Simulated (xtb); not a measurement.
# ZnSi2H4Te (SMILES [ZnH][SiH]1[SiH2][Te]1): GFN1-xTB

What is the energy change on altering one bond length of ZnSi2H4Te at GFN1-xTB? 

The calculation is run with xtb 6.7.1.

16 further runs of the same task are left out: 16 set aside as unsound or not needed.

## 1. The molecule

ZnSi2H4Te has 8 atoms, charge 0, and is taken as a singlet. SMILES: `[ZnH][SiH]1[SiH2][Te]1`. The shape comes from GFN2-xTB, which is rough for such elements, and wasn't checked as a minimum.

Bond lengths: Zn1–Si2 2.333 Å, Si2–Si3 2.285 Å, Si2–Te4 2.627 Å, Si3–Te4 2.496 Å, Zn1–H5 1.552 Å, Si2–H6 1.467 Å, Si3–H7 1.452 Å, Si3–H8 1.457 Å. Some angles: Zn1–Si2–Si3 126.1°, Zn1–Si2–Te4 107.8°, Si3–Si2–Te4 60.6°, Si2–Si3–Te4 66.5°, Si2–Te4–Si3 52.9°, Zn1–Si2–H6 123.9°, Si3–Si2–H6 109.6°, Te4–Si2–H6 104.6°, Si2–Zn1–H5 170.2°, Si2–Si3–H7 121.3°.

## 2. Energy and gradient at GFN1-xTB

Contents of coord:

```
$coord angs
    -1.6421600     1.8539900    -0.4914600  Zn
     0.3776400     0.7842800    -0.0231000  Si
     0.6286700    -1.3853800     0.6492000  Si
     0.7299400    -1.0924000    -1.8276900  Te
    -3.0839200     2.3193500    -0.8273600  H
     1.6706400     1.4741800     0.0497400  H
     1.8409600    -1.8339700     1.3113500  H
    -0.5217700    -2.1200500     1.1593300  H
$end
```

The run is started by

```bash
$ xtb --gfn 1 --grad -- coord > run.log
```

Log:

```text
* xtb version 6.7.1
[...]
          :  # basis functions                  42          :
[...]
          :  # electrons                        20          :
[...]
          :  Hamiltonian                  GFN1-xTB          :
[...]
          :  net charge                          0          :
          :  unpaired electrons                  0          :
[...]
   *** convergence criteria satisfied after 10 iterations ***
[...]
         ::                     SUMMARY                     ::
         :::::::::::::::::::::::::::::::::::::::::::::::::::::
         :: total energy             -10.451277798942 Eh    ::
         :: gradient norm              0.027677103592 Eh/a0 ::
         :: HOMO-LUMO gap              2.853890115293 eV    ::
         ::.................................................::
         :: SCC energy               -10.513184118935 Eh    ::
         :: -> electrostatic           0.005703597872 Eh    ::
         :: repulsion energy           0.065743954787 Eh    ::
         :: dispersion energy         -0.003837634794 Eh    ::
         :: halogen bond corr.         0.000000000000 Eh    ::
         :: add. restraining           0.000000000000 Eh    ::
         :: total charge               0.000000000000 e     ::
         :::::::::::::::::::::::::::::::::::::::::::::::::::::
[...]
        10        2.0000           -0.3692556             -10.0480 (HOMO)
        11                         -0.2643770              -7.1941 (LUMO)
[...]
     #   Z sym  total        # sym  WBO       # sym  WBO       # sym  WBO
 ---------------------------------------------------------------------------
     1  30 Zn   1.940 --     2 Si   0.868     5 H    0.824     4 Te   0.111
                             3 Si   0.104
     2  14 Si   4.164 --     3 Si   1.170     4 Te   1.058     6 H    0.886
                             1 Zn   0.868     5 H    0.102
     3  14 Si   4.394 --     4 Te   1.261     2 Si   1.170     8 H    0.909
                             7 H    0.905     1 Zn   0.104
     4  52 Te   2.495 --     3 Si   1.261     2 Si   1.058     1 Zn   0.111
     5   1 H    0.952 --     1 Zn   0.824     2 Si   0.102
     6   1 H    0.992 --     2 Si   0.886
     7   1 H    0.987 --     3 Si   0.905
     8   1 H    0.992 --     3 Si   0.909
 ---------------------------------------------------------------------------
[...]
          | TOTAL ENERGY              -10.451277798942 Eh   |
          | GRADIENT NORM               0.027677103592 Eh/α |
          | HOMO-LUMO GAP               2.853890115293 eV   |
           -------------------------------------------------
[...]
```

Standard error:

```text
normal termination of xtb
```

Run time: 0.025 s. Hardware: 1 thread of Intel Xeon 6975P-C (Granite Rapids), shared host.

## 3. The distorted shape at the same level

Contents of .CHRG:

```
0
```

Contents of .UHF:

```
0
```

Contents of in.coord:

```
$coord angs
    -1.8361520     1.7504830    -0.5023880  Zn
     0.1836480     0.6807730    -0.0340280  Si
     0.4346780    -1.4888870     0.6382720  Si
     0.5359480    -1.1959070    -1.8386180  Te
    -3.2779120     2.2158430    -0.8382880  H
     1.6706400     1.4741800     0.0497400  H
     1.6469680    -1.9374770     1.3004220  H
    -0.7157620    -2.2235570     1.1484020  H
$end
```

The run is started by

```bash
$ xtb --gfn 1 --grad --parallel 1 -- in.coord > xtb.out
```

Log:

```text
* xtb version 6.7.1
[...]
          :  # basis functions                  42          :
[...]
          :  # electrons                        20          :
[...]
          :  Hamiltonian                  GFN1-xTB          :
[...]
          :  net charge                          0          :
          :  unpaired electrons                  0          :
[...]
   *** convergence criteria satisfied after 10 iterations ***
[...]
         ::                     SUMMARY                     ::
         :::::::::::::::::::::::::::::::::::::::::::::::::::::
         :: total energy             -10.442280975154 Eh    ::
         :: gradient norm              0.062497063405 Eh/a0 ::
         :: HOMO-LUMO gap              2.862794424994 eV    ::
         ::.................................................::
         :: SCC energy               -10.497190952329 Eh    ::
         :: -> electrostatic           0.006083012973 Eh    ::
         :: repulsion energy           0.058788390907 Eh    ::
         :: dispersion energy         -0.003878413732 Eh    ::
         :: halogen bond corr.         0.000000000000 Eh    ::
         :: add. restraining           0.000000000000 Eh    ::
         :: total charge              -0.000000000000 e     ::
         :::::::::::::::::::::::::::::::::::::::::::::::::::::
[...]
        10        2.0000           -0.3680894             -10.0162 (HOMO)
        11                         -0.2628836              -7.1534 (LUMO)
[...]
     #   Z sym  total        # sym  WBO       # sym  WBO       # sym  WBO
 ---------------------------------------------------------------------------
     1  30 Zn   1.946 --     2 Si   0.866     5 H    0.824     4 Te   0.114
                             3 Si   0.105
     2  14 Si   4.113 --     3 Si   1.160     4 Te   1.053     1 Zn   0.866
                             6 H    0.858
     3  14 Si   4.397 --     4 Te   1.265     2 Si   1.160     8 H    0.909
                             7 H    0.906     1 Zn   0.105
     4  52 Te   2.505 --     3 Si   1.265     2 Si   1.053     1 Zn   0.114
     5   1 H    0.951 --     1 Zn   0.824
     6   1 H    0.986 --     2 Si   0.858
     7   1 H    0.987 --     3 Si   0.906
     8   1 H    0.992 --     3 Si   0.909
 ---------------------------------------------------------------------------
[...]
          | TOTAL ENERGY              -10.442280975154 Eh   |
          | GRADIENT NORM               0.062497063405 Eh/α |
          | HOMO-LUMO GAP               2.862794424994 eV   |
           -------------------------------------------------
[...]
```

Standard error:

```text
normal termination of xtb
```

It took 0.029 s on 1 thread of Intel Xeon 6975P-C (Granite Rapids), shared host.

## 4. Summary of results

Level: GFN1-xTB.

| quantity | value |
| --- | --- |
| first shape: total energy | -10.45128 Eh |
| first shape: dipole moment | 1.67 D |
| first shape: HOMO energy | -10.05 eV |
| first shape: LUMO energy | -7.19 eV |
| first shape: HOMO–LUMO gap | 2.85 eV |
| first shape: dispersion energy | -10.08 kJ/mol |
| first shape: largest force on an atom | 0.916 eV/Å |
| distorted shape: total energy | -10.44228 Eh |
| distorted shape: dipole moment | 1.62 D |
| distorted shape: HOMO energy | -10.02 eV |
| distorted shape: LUMO energy | -7.15 eV |
| distorted shape: HOMO–LUMO gap | 2.86 eV |
| distorted shape: dispersion energy | -10.18 kJ/mol |
| distorted shape: largest force on an atom | 2.293 eV/Å |
| energy change with the Si2–H6 bond stretched from 1.467 to 1.688 Å | 0.245 eV |

What this shows: With the Si2–H6 bond stretched from 1.467 to 1.688 Å the energy rises by 0.24 eV (23.6 kJ/mol). The first shape isn't relaxed at this level, so the change isn't measured from a minimum. The largest force (first shape) is 0.92 eV/Å: the shape isn't a stationary point for this species at this level.
